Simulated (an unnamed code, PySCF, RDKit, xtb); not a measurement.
# CH4AlClSi+: a search for the lowest isomer

Task: start from the formula CH4AlClSi+ (charge +1, odd number of electrons), draw up candidate structures, narrow them down in stages, and characterise the one that lies lowest at 298.15 K.

The funnel: GFN2-xTB relaxations, single points with a density functional, relaxations at PBE0-D3(BJ)/def2-SVP, harmonic vibrations, and a last energy at a higher level. All values are calculated.

6 further runs of the same task are left out: 6 set aside as unsound or not needed.

**1. Candidates**

A program enumerates the bonding patterns with one Lewis structure each (two rings at most, one unusual centre or charged pair), with their diastereomers. O–O, O–halogen and N–halogen bonds and N–N–N chains are not drawn. That gives 25 candidates.

c002 [SiH3][Al+][CH]Cl; c022 C[Si+]([AlH])Cl; c047 [AlH2][CH][SiH+]Cl; c065 [SiH2+][CH][AlH][Cl]; c082 [CH2][AlH][SiH+]Cl; c094 [CH2][SiH+][AlH][Cl]; c246 [CH3][Al][SiH+]Cl; c388 [CH2][SiH2][Al+][Cl]; c454 [SiH2+][CH2][Al][Cl]; c494 [AlH][C@H]([SiH2+])Cl; c591 [SiH2+][Al][CH2]Cl; c599 [SiH3][CH][Al+][Cl]; c633 [AlH2][C]([SiH2+])Cl; c645 [CH2][Al+][SiH2]Cl; c653 [AlH][CH2][SiH+]Cl; c671 [AlH+][CH][SiH2]Cl; c684 [CH2][Al]([SiH2+])[Cl]; c727 [SiH2+][AlH][CH]Cl; c784 [AlH+][SiH2][CH]Cl; c788 C[SiH+][Al][Cl]; c807 [AlH2][SiH+][CH]Cl; c834 [AlH+][C]([SiH3])Cl; c838 [CH2][Si@H]([AlH+])Cl; c945 [AlH][SiH+]CCl; c990 [CH2][Si+]([AlH2])Cl.

Candidates are built by distance geometry, with a force field where one applies, in up to four conformers (letters a to d). 16 starts with atoms placed at random are added, to find patterns that the rules miss.

**2. Search with GFN2-xTB**

All 87 starts are relaxed the same way. One of them, c082b (enumerated, embedded by distance geometry and UFF), in full:

Contents of start.xyz:

```xyz
8
c082b
C     -1.817148     2.250059    -0.196093
Al    -2.485811     0.517203     0.440459
Cl     0.954370    -1.161480    -0.172028
Si    -0.966496    -1.389457     0.499291
H     -2.647899     2.996435    -0.128351
H     -0.974975     2.594934     0.436887
H     -3.982711     0.295065     0.932311
H     -1.485340    -2.680297     0.975462
```

The run is started by

```
$ xtb start.xyz --gfn 2 --opt --chrg 1 --uhf 1
```

The log of the run (excerpt; [...] marks lines left out):

```text
* xtb version 6.7.1
[...]
          :  # basis functions                  38          :
[...]
          :  # electrons                        21          :
[...]
          :  Hamiltonian                  GFN2-xTB          :
[...]
          :  net charge                          1          :
          :  unpaired electrons                  1          :
[...]
   *** convergence criteria satisfied after 27 iterations ***
[...]
   *** GEOMETRY OPTIMIZATION CONVERGED AFTER 48 ITERATIONS ***
[...]
   *** convergence criteria satisfied after 3 iterations ***
[...]
         ::                     SUMMARY                     ::
         :::::::::::::::::::::::::::::::::::::::::::::::::::::
         :: total energy             -11.046266304007 Eh    ::
         :: gradient norm              0.000386987667 Eh/a0 ::
         :: HOMO-LUMO gap              1.061868046496 eV    ::
         ::.................................................::
         :: SCC energy               -11.120284558680 Eh    ::
         :: -> isotropic ES            0.118371821351 Eh    ::
         :: -> anisotropic ES         -0.020291616585 Eh    ::
         :: -> anisotropic XC         -0.026771941096 Eh    ::
         :: -> dispersion             -0.003904679755 Eh    ::
         :: repulsion energy           0.074018254673 Eh    ::
         :: add. restraining           0.000000000000 Eh    ::
         :: total charge               1.000000000004 e     ::
         :::::::::::::::::::::::::::::::::::::::::::::::::::::
[...]
        11        1.0000           -0.5156616             -14.0319 (HOMO)
        12                         -0.4766387             -12.9700 (LUMO)
[...]
          | TOTAL ENERGY              -11.046266304007 Eh   |
          | GRADIENT NORM               0.000386987667 Eh/α |
          | HOMO-LUMO GAP               1.061868046496 eV   |
           -------------------------------------------------
[...]
```

**3. The minima found**

87 of the 87 relaxations converged; 32 ended on a minimum already found. 55 distinct structures remain, the lowest 22 here:

```csv
label,start,SMILES after,spin,energy (kcal/mol),note
c022a,drawn,[CH3][Si][AlH][Cl] ‡,doublet,0.0,bonds changed
c788c,drawn,C[SiH+][Al][Cl],doublet,4.5,
c246a,drawn,[CH3][Al]([SiH])[Cl] ‡,doublet,10.0,bonds changed
c454d,drawn,[SiH2+][CH2][Al][Cl],doublet,16.8,
c388b,drawn,[Cl][Al]1[CH2][SiH2]1 ‡,doublet,17.4,bonds changed
c670,random,[SiH][CH2][AlH][Cl] ‡,doublet,23.1,
c246b,drawn,[CH3][Al][SiH+]Cl,doublet,26.0,
c094d,drawn,[CH2][SiH+][AlH][Cl],doublet,27.7,
c094b,drawn,[CH2][SiH+][AlH][Cl],doublet,28.7,
c065c,drawn,[SiH2+][CH][AlH][Cl],doublet,30.5,
c065d,drawn,[SiH2+][CH][AlH][Cl],doublet,30.7,
c616,random,[SiH2+][CH][AlH][Cl],doublet,30.7,
c065b,drawn,[SiH2+][CH][AlH][Cl],doublet,31.2,
c753,random,[AlH][Cl].[CH3][Si] ‡,doublet,36.1,loosely bound
c022b,drawn,C[Si+]([AlH])Cl,doublet,36.2,
c990b,drawn,[CH2][Si][AlH2][Cl] ‡,doublet,36.5,bonds changed
c230,random,[CH2]1[AlH2][Cl][Si]1 ‡,doublet,39.1,
c684b,drawn,[CH2][Al]([SiH2+])[Cl],doublet,39.4,
c684a,drawn,[CH2][Al]([SiH2+])[Cl],doublet,39.5,
c599b,drawn,[SiH3][CH][Al+][Cl],doublet,39.8,
c268,random,[Cl][Si]1[CH2][AlH2]1 ‡,doublet,43.0,
c653d,drawn,[AlH][CH2][SiH+]Cl,doublet,44.2,
```

‡ marks the bonded skeleton alone, with all bonds drawn single: no Lewis structure was assigned that passes a check against the bond lengths.

GFN2-xTB has no spin polarisation, so it can't rank spin states and is rough for open shells.

**4. Screening with a density functional**

A choice of the minima (the low ones first, few conformers of a pattern, up to a cap) and the lowest that fell apart get a single point at r2SCAN-D4/def2-SVP on the tight-binding geometry, and one at HF/STO-3G for comparison. The first, c022a:

Contents of input.yaml:

```yaml
crystal:
  periodic: [false, false, false]
  atoms:
    - {symbol: C, position_ang: [-1.994345, 2.295800, 0.536878]}
    - {symbol: Al, position_ang: [-1.225119, -1.899341, 0.141539]}
    - {symbol: Cl, position_ang: [0.471466, -2.912557, 0.457439]}
    - {symbol: Si, position_ang: [-2.108864, 0.426393, 0.223005]}
    - {symbol: H, position_ang: [-0.964146, 2.660367, 0.571567]}
    - {symbol: H, position_ang: [-2.463757, 2.554275, 1.489648]}
    - {symbol: H, position_ang: [-2.519950, 2.861927, -0.238894]}
    - {symbol: H, position_ang: [-2.557661, -2.501244, -0.320942]}
basis:
  gaussian:
    orbitals: def2-SVP
total_charge: 1
magnetization:
  spin_polarized: true
  initial_magnetization: 1
hamiltonian:
  xc: r2scan
  dispersion: d4
scf:
  lower_state_search: off
```

The run is started by

```
$ dft run input.yaml --threads 2 --pin off --max-ram 4350MiB --events-out events.jsonl --progress --plain --runs-dir runs
```

The log of the run (excerpt; [...] marks lines left out):

```text
Warning: RAYON_NUM_THREADS=2 ignored (pool sized by the plan → 2); use --threads N
Functional definition: r2SCAN
  name "r2SCAN"
[...]
974 factors; their error is unknown
[...]
mean field -28079.17477008 eV, -1031.8906400520 hartree, gradient 8.2e-6 eV, S^2 0.755433; 0 other end points of the search recorded, 0 dependent functions left out
reference -28079.17478339 eV, -1031.8906405413 hartree; 27, 26 occupied and 61, 62 virtual orbitals, 974 factors
Total energy: -28079.20972795 eV, -1031.8919247301 hartree
Checks for a lower state left out: stability, starts, cluster_reference, orbital_swaps, neighbouring_geometries, increment
```

Run time: 4.2 s. Hardware: 2 threads of Arm Neoverse V2, shared host.

Relative energies in kcal/mol, each column from its lowest structure that stays in one piece:

| label | SMILES | spin | GFN2-xTB | HF/STO-3G | r2SCAN-D4/def2-SVP |
| --- | --- | --- | --- | --- | --- |
| c788c | C[SiH+][Al][Cl] | doublet | 4.5 | 0.0 | 0.0 |
| c388b | [Cl][Al]1[CH2][SiH2]1 ‡ | doublet | 17.4 | 35.0 | 10.2 |
| c454d | [SiH2+][CH2][Al][Cl] | doublet | 16.8 | 39.3 | 18.7 |
| c246a | [CH3][Al]([SiH])[Cl] ‡ | doublet | 10.0 | 17.8 | 25.8 |
| c670 | [SiH][CH2][AlH][Cl] ‡ | doublet | 23.1 | 27.2 | 26.9 |
| c022a | [CH3][Si][AlH][Cl] ‡ | doublet | 0.0 | 24.1 | 30.4 |
| c324 | [H][H].[Si][CH][AlH][Cl] ‡ | doublet | 65.1 | 82.0 | 80.2 |

‡ marks the bonded skeleton alone, with all bonds drawn single: no Lewis structure was assigned that passes a check against the bond lengths.

**5. A second chance for lost patterns**

Some ordinary bonding patterns rearranged or fell apart under GFN2-xTB. Their starts are relaxed at r2SCAN-D4/def2-SVP instead (label ending in r). The first, c388ar:

Contents of input.yaml:

```yaml
crystal:
  periodic: [false, false, false]
  atoms:
    - {symbol: C, position_ang: [-2.412777, 1.906923, 0.101361]}
    - {symbol: Al, position_ang: [-0.348602, -0.819997, 0.270955]}
    - {symbol: Cl, position_ang: [1.698751, -1.756254, -0.082254]}
    - {symbol: Si, position_ang: [-2.406676, 0.158836, 0.700508]}
    - {symbol: H, position_ang: [-1.607398, 2.469375, 0.707927]}
    - {symbol: H, position_ang: [-2.182816, 1.976415, -0.955801]}
    - {symbol: H, position_ang: [-2.703445, 0.078230, 2.131976]}
    - {symbol: H, position_ang: [-3.440898, -0.608383, -0.028019]}
basis:
  gaussian:
    orbitals: def2-SVP
relax:
  f_tol: 0.01
magnetization:
  spin_polarized: true
  initial_magnetization: 1
hamiltonian:
  xc: {name: r2SCAN}
  dispersion: d4
total_charge: 1
```

The run is started by

```
$ dft run input.yaml --threads 2 --pin off --max-ram 4350MiB --events-out events.jsonl --progress --plain --runs-dir runs
```

The log of the run (excerpt; [...] marks lines left out):

```text
Warning: RAYON_NUM_THREADS=2 ignored (pool sized by the plan → 2); use --threads N
[...]
[... 2 set-up lines as earlier in the session ...]
[...]
974 factors; their error is unknown
[...]
mean field -28078.64883423 eV, -1031.8713122661 hartree, gradient 4.4e-5 eV, S^2 0.758656; 0 other end points of the search recorded, 0 dependent functions left out
[...]
reference -28078.64884685 eV, -1031.8713127300 hartree; 27, 26 occupied and 61, 62 virtual orbitals, 974 factors
[...]
Atom 3 at    -2.546011     0.147116     0.739141 Å, force    -0.002637     0.003340    -0.000869 eV/Å
Atom 4 at    -1.610014     2.549470     0.689110 Å, force    -0.006226    -0.003274    -0.005374 eV/Å
Atom 5 at    -2.182997     2.019052    -0.996691 Å, force    -0.001535     0.002164     0.004339 eV/Å
Atom 6 at    -2.714139     0.054892     2.211331 Å, force     0.002089    -0.001024     0.000945 eV/Å
Atom 7 at    -3.488360    -0.663757    -0.072409 Å, force     0.000528    -0.001131    -0.000905 eV/Å
Dipole moment:    -0.544582     0.100349     0.153454 e Å
```

Wall time 64 s (2 threads of Arm Neoverse V2, shared host).

Energies at r2SCAN-D4/def2-SVP after that relaxation, from the lowest structure of the screen (which was not relaxed at this level):

```
 label                SMILES     spin  energy (kcal/mol)
c388ar  [CH2][SiH2][Al+][Cl]  doublet               14.3
c633ar  [AlH2][C]([SiH2+])Cl  doublet               82.3
```

**6. Third filter: density-functional geometries**

4 candidates are relaxed at PBE0-D3(BJ)/def2-SVP (chosen among the lowest in one piece). The first, c788c:

Contents of input.yaml:

```yaml
crystal:
  periodic: [false, false, false]
  atoms:
    - symbol: C
      position_ang: [1.760869, 1.817065, 1.217055]
    - symbol: Al
      position_ang: [-1.708943, 3.291294, 1.541680]
    - symbol: Cl
      position_ang: [-3.144747, 4.641893, 1.179434]
    - symbol: Si
      position_ang: [-0.018421, 1.578204, 1.867643]
    - symbol: H
      position_ang: [1.788308, 2.033637, 0.150543]
    - symbol: H
      position_ang: [2.250742, 2.636679, 1.740362]
    - symbol: H
      position_ang: [2.353878, 0.918892, 1.386145]
    - symbol: H
      position_ang: [0.015137, 1.252604, 3.323427]
basis:
  gaussian:
    orbitals: def2-SVP
total_charge: 1
hamiltonian:
  xc: pbe0
  dispersion: d3bj
magnetization:
  spin_polarized: true
  initial_magnetization: 1
relax:
  f_tol: 0.003
```

The run is started by

```
$ dft run input.yaml --threads 2 --pin off --max-ram 4350MiB --events-out events.jsonl --progress --plain --runs-dir runs
```

The log of the run (excerpt; [...] marks lines left out):

```text
Warning: RAYON_NUM_THREADS=2 ignored (pool sized by the plan → 2); use --threads N
[...]
Functional definition: PBE0
  name "PBE0"
[...]
894 factors; integrals over basis functions are off by at most 3.5e-4 eV
[...]
mean field -28071.51419159 eV, -1031.6091189853 hartree, gradient 8.4e-5 eV, S^2 0.755655; 0 other end points of the search recorded, 0 dependent functions left out
[...]
Atom 3 at     0.048254     1.639562     1.957745 Å, force    -0.001347     0.002394     0.000441 eV/Å
Atom 4 at     1.698413     2.170321     0.157768 Å, force     0.000117     0.000072     0.001245 eV/Å
Atom 5 at     2.331924     2.557677     1.797960 Å, force    -0.000286     0.000040    -0.000030 eV/Å
Atom 6 at     2.241302     0.862935     1.250257 Å, force    -0.000282     0.001877    -0.000193 eV/Å
Atom 7 at    -0.030587     1.218570     3.385271 Å, force     0.000543    -0.000457    -0.000140 eV/Å
Dipole moment:     0.529322    -0.290848     0.184371 e Å
```

Run time: 36 s. Hardware: 2 threads of Arm Neoverse V2, shared host.

Energy change by step (eV): 0.0000, -0.0857, -0.1004, -0.1077, -0.1104, -0.1101, -0.1112, -0.1115, -0.1116, -0.1108, -0.1117, -0.1117, -0.1117.

After the run. Bond lengths: Al2–Cl3 2.039 Å, C1–Si4 1.859 Å, Al2–Si4 2.399 Å, C1–H5 1.099 Å, C1–H6 1.103 Å, C1–H7 1.103 Å, Si4–H8 1.490 Å. Angles: Cl3–Al2–Si4 164.4°, C1–Si4–Al2 118.0°, C1–Si4–H8 117.8°, Al2–Si4–H8 107.9°, Si4–C1–H5 112.8°, Si4–C1–H6 110.1°, Si4–C1–H7 107.6°, H5–C1–H6 109.7°, H5–C1–H7 108.6°, H6–C1–H7 107.9°.

**7. Ranking at PBE0-D3(BJ)/def2-SVP**

| label | spin | r2SCAN-D4/def2-SVP (kcal/mol) | PBE0-D3(BJ)/def2-SVP, relaxed (kcal/mol) | time | note |
| --- | --- | --- | --- | --- | --- |
| c454d | doublet | 18.7 | 0.0 | 92 s | rearranged to [CH2]1[Al][Cl][SiH2]1 ‡ |
| c788c | doublet | 0.0 | 6.0 | 36 s |  |
| c388b | doublet | 10.2 | 16.5 | 23 s |  |
| c388ar | doublet | 14.3 | 24.2 | 35 s |  |

‡ marks the bonded skeleton alone, with all bonds drawn single: no Lewis structure was assigned that passes a check against the bond lengths.

c454d: Bond lengths: C1–Al2 1.982 Å, Al2–Cl3 2.353 Å, C1–Si4 1.862 Å, Cl3–Si4 2.246 Å, Si4–H5 1.479 Å, Si4–H6 1.479 Å, C1–H7 1.104 Å, C1–H8 1.104 Å. Some angles: C1–Al2–Cl3 88.5°, Al2–C1–Si4 98.3°, Al2–Cl3–Si4 78.4°, C1–Si4–Cl3 94.9°, Al2–C1–H7 111.5°, Al2–C1–H8 111.6°, Si4–C1–H7 113.6°, Si4–C1–H8 113.6°, C1–Si4–H5 117.1°, C1–Si4–H6 117.1°.

c788c: Bond lengths: Al2–Cl3 2.039 Å, C1–Si4 1.859 Å, Al2–Si4 2.399 Å, C1–H5 1.099 Å, C1–H6 1.103 Å, C1–H7 1.103 Å, Si4–H8 1.490 Å. Angles: Cl3–Al2–Si4 164.4°, C1–Si4–Al2 118.0°, C1–Si4–H8 117.8°, Al2–Si4–H8 107.9°, Si4–C1–H5 112.8°, Si4–C1–H6 110.1°, Si4–C1–H7 107.6°, H5–C1–H6 109.7°, H5–C1–H7 108.6°, H6–C1–H7 107.9°.

c388b: Bond lengths: C1–Al2 1.949 Å, Al2–Cl3 2.037 Å, C1–Si4 1.868 Å, C1–H5 1.104 Å, C1–H6 1.104 Å, Si4–H7 1.481 Å, Si4–H8 1.481 Å. Angles: C1–Al2–Cl3 156.8°, Al2–C1–Si4 84.7°, Al2–C1–H5 112.4°, Al2–C1–H6 112.4°, Si4–C1–H5 115.9°, Si4–C1–H6 115.9°, C1–Si4–H7 118.4°, C1–Si4–H8 118.4°, H5–C1–H6 112.5°, H7–Si4–H8 120.2°.

c388ar: Bond lengths: Al2–Cl3 2.042 Å, C1–Si4 1.822 Å, Al2–Si4 2.508 Å, C1–H5 1.096 Å, C1–H6 1.096 Å, Si4–H7 1.485 Å, Si4–H8 1.485 Å. Angles: Cl3–Al2–Si4 168.7°, C1–Si4–Al2 99.8°, C1–Si4–H7 116.8°, C1–Si4–H8 116.8°, Al2–Si4–H7 101.7°, Al2–Si4–H8 101.7°, Si4–C1–H5 122.0°, Si4–C1–H6 122.0°, H7–Si4–H8 115.7°, H5–C1–H6 116.0°.

**8. Are they minima? Harmonic frequencies**

The lowest few in one piece go on as finalists (c388ar drops out). Harmonic vibrations at PBE0-D3(BJ)/def2-SVP test each finalist and give the zero-point energy and the thermal terms. The first, c454d:

Contents of input.yaml:

```yaml
crystal:
  periodic: [false, false, false]
  atoms:
    - {symbol: C, position_ang: [-2.500873, -0.289989, 0.323231]}
    - {symbol: Al, position_ang: [-1.007353, -1.530677, 0.721228]}
    - {symbol: Cl, position_ang: [0.456046, 0.311409, 0.663482]}
    - {symbol: Si, position_ang: [-1.519817, 1.289559, 0.232542]}
    - {symbol: H, position_ang: [-1.663882, 2.238043, 1.357876]}
    - {symbol: H, position_ang: [-1.306103, 1.873898, -1.108962]}
    - {symbol: H, position_ang: [-3.257231, -0.295256, 1.127598]}
    - {symbol: H, position_ang: [-3.005286, -0.552604, -0.623161]}
basis:
  gaussian: {orbitals: def2-SVP}
total_charge: 1
magnetization: {spin_polarized: true, initial_magnetization: 1}
hamiltonian: {xc: pbe0, dispersion: d3bj}
scf: {lower_state_search: "off"}
phonons: {}
```

The run is started by

```
$ dft run input.yaml --threads 2 --pin off --max-ram 4350MiB --events-out events.jsonl --progress --plain --runs-dir runs
```

The log of the run (excerpt; [...] marks lines left out):

```text
Warning: RAYON_NUM_THREADS=2 ignored (pool sized by the plan → 2); use --threads N
[... 2 set-up lines as earlier in the session ...]
[...]
900 factors; integrals over basis functions are off by at most 4.4e-4 eV
[...]
mean field -28071.86191001 eV, -1031.6218974015 hartree, gradient 3.2e-6 eV, S^2 0.753219; 0 other end points of the search recorded, 0 dependent functions left out
[...]
Atom 6 at    -3.257231    -0.295256     1.127598 Å, force     0.001264    -0.001039    -0.000399 eV/Å
Atom 7 at    -3.005286    -0.552604    -0.623161 Å, force     0.001101    -0.000934     0.000755 eV/Å
Dipole moment:    -0.445869    -0.447171     0.000882 e Å
Vibrations: 79.79 254.99 313.27 414.08 459.57 587.87 598.18 616.31 724.72 797.15 897.53 904.20 949.00 1340.56 2306.71 2340.70 3081.74 3154.19 cm⁻¹, zero-point energy 1.228719 eV
Checks for a lower state left out: stability, starts, cluster_reference, orbital_swaps, neighbouring_geometries, increment
```

It took 85 s on 2 threads of Arm Neoverse V2, shared host.

**9. Thermal terms of the finalists**

At 298.15 K and 1 atm, ideal gas, rigid rotor and harmonic oscillator:

```
label                   SMILES     spin  point group  lowest mode (cm⁻¹)  zero-point (kcal/mol)  G − E (kcal/mol)
c454d  [CH2]1[Al][Cl][SiH2]1 ‡  doublet           Cs                  80                   28.3               9.1
c788c          C[SiH+][Al][Cl]  doublet           C1                  68                   29.2               8.2
c388b  [Cl][Al]1[CH2][SiH2]1 ‡  doublet           Cs                  92                   27.2               7.3
```

Chiral structures get −RT ln 2 for their mirror image.

‡ marks the bonded skeleton alone, with all bonds drawn single: no Lewis structure was assigned that passes a check against the bond lengths.

**10. The final energy**

Each finalist gets a single point at CCSD(T)/def2-SVP + MP2/def2-TZVPP - MP2/def2-SVP.

c454d, CCSD(T)/def2-SVP:

input.yaml: that of step 8 with these lines changed.

```diff
@@ -15,4 +15,3 @@
 magnetization: {spin_polarized: true, initial_magnetization: 1}
-hamiltonian: {xc: pbe0, dispersion: d3bj}
-scf: {lower_state_search: "off"}
-phonons: {}
+correlation: {method: ccsd_t, frozen_orbitals: {Si: 5, C: 1, H: 0, Al: 5, Cl: 5}}
+scf: {omitted_lower_state_checks: [cluster_reference]}
```

The run is started by

```
$ dft run input.yaml --threads 2 --pin off --max-ram 4350MiB --events-out events.jsonl --progress --plain --runs-dir runs
```

The log of the run (excerpt; [...] marks lines left out):

```text
Warning: RAYON_NUM_THREADS=2 ignored (pool sized by the plan → 2); use --threads N
Functional definition: HF
  name "HF"
[...]
838 factors; integrals over basis functions are off by at most 1.2e-3 eV
[...]
mean field -28027.86790590 eV, -1030.0051475708 hartree, gradient 2.4e-6 eV, S^2 0.757906; 0 other end points of the search recorded, 0 dependent functions left out
16 core orbitals not correlated: weight in the atoms' cores, before any rotation towards them, 1.000 or more for the frozen orbitals, at most 0.000 for the correlated occupied ones
reference -28027.86790590 eV, -1030.0051475708 hartree; 11, 10 occupied and 61, 62 virtual orbitals, 838 factors
second order -10.84654032 eV of doubles, -0.00000000 eV of singles
cycle   1  -11.68977199 eV  change   -8.4e-1 eV  update   7.9e-2
[...]
cycle  10  -12.08722474 eV  change    4.1e-6 eV  update   2.2e-5
perturbative correction -0.36324284 eV, -0.0133489280 hartree
Total energy: -28040.31837348 eV, -1030.4626938151 hartree
Checks for a lower state left out: cluster_reference
```

Wall time 6.9 s (2 threads of Arm Neoverse V2, shared host).

**11. c454d at MP2/def2-TZVPP**

Contents of input.yaml:

```yaml
crystal:
  periodic: [false, false, false]
  atoms:
    - symbol: C
      position_ang: [-2.500873, -0.289989, 0.323231]
    - symbol: Al
      position_ang: [-1.007353, -1.530677, 0.721228]
    - symbol: Cl
      position_ang: [0.456046, 0.311409, 0.663482]
    - symbol: Si
      position_ang: [-1.519817, 1.289559, 0.232542]
    - symbol: H
      position_ang: [-1.663882, 2.238043, 1.357876]
    - symbol: H
      position_ang: [-1.306103, 1.873898, -1.108962]
    - symbol: H
      position_ang: [-3.257231, -0.295256, 1.127598]
    - symbol: H
      position_ang: [-3.005286, -0.552604, -0.623161]
basis:
  gaussian:
    orbitals: def2-TZVPP
total_charge: 1
magnetization:
  spin_polarized: true
  initial_magnetization: 1
correlation:
  method: mp2
  frozen_orbitals: {Si: 5, C: 1, H: 0, Al: 5, Cl: 5}
```

The run is started by

```
$ dft run input.yaml --threads 2 --pin off --max-ram 4350MiB --events-out events.jsonl --progress --plain --runs-dir runs
```

The log of the run (excerpt; [...] marks lines left out):

```text
Warning: RAYON_NUM_THREADS=2 ignored (pool sized by the plan → 2); use --threads N
[... 2 set-up lines as earlier in the session ...]
[...]
1243 factors; integrals over basis functions are off by at most 1.1e-3 eV
[...]
mean field -28038.50076853 eV, -1030.3958980649 hartree, gradient 5.7e-6 eV, S^2 0.759589; 0 other end points of the search recorded, 0 dependent functions left out
16 core orbitals not correlated: weight in the atoms' cores, before any rotation towards them, 1.000 or more for the frozen orbitals, at most 0.000 for the correlated occupied ones
reference -28038.50076853 eV, -1030.3958980649 hartree; 11, 10 occupied and 186, 187 virtual orbitals, 1243 factors
second order -14.06834132 eV of doubles, -0.00000000 eV of singles
Total energy: -28052.56910985 eV, -1030.9129000726 hartree
```

Wall time 4.8 s (2 threads of Arm Neoverse V2, shared host).

(Part 1 of 2 ends here.)
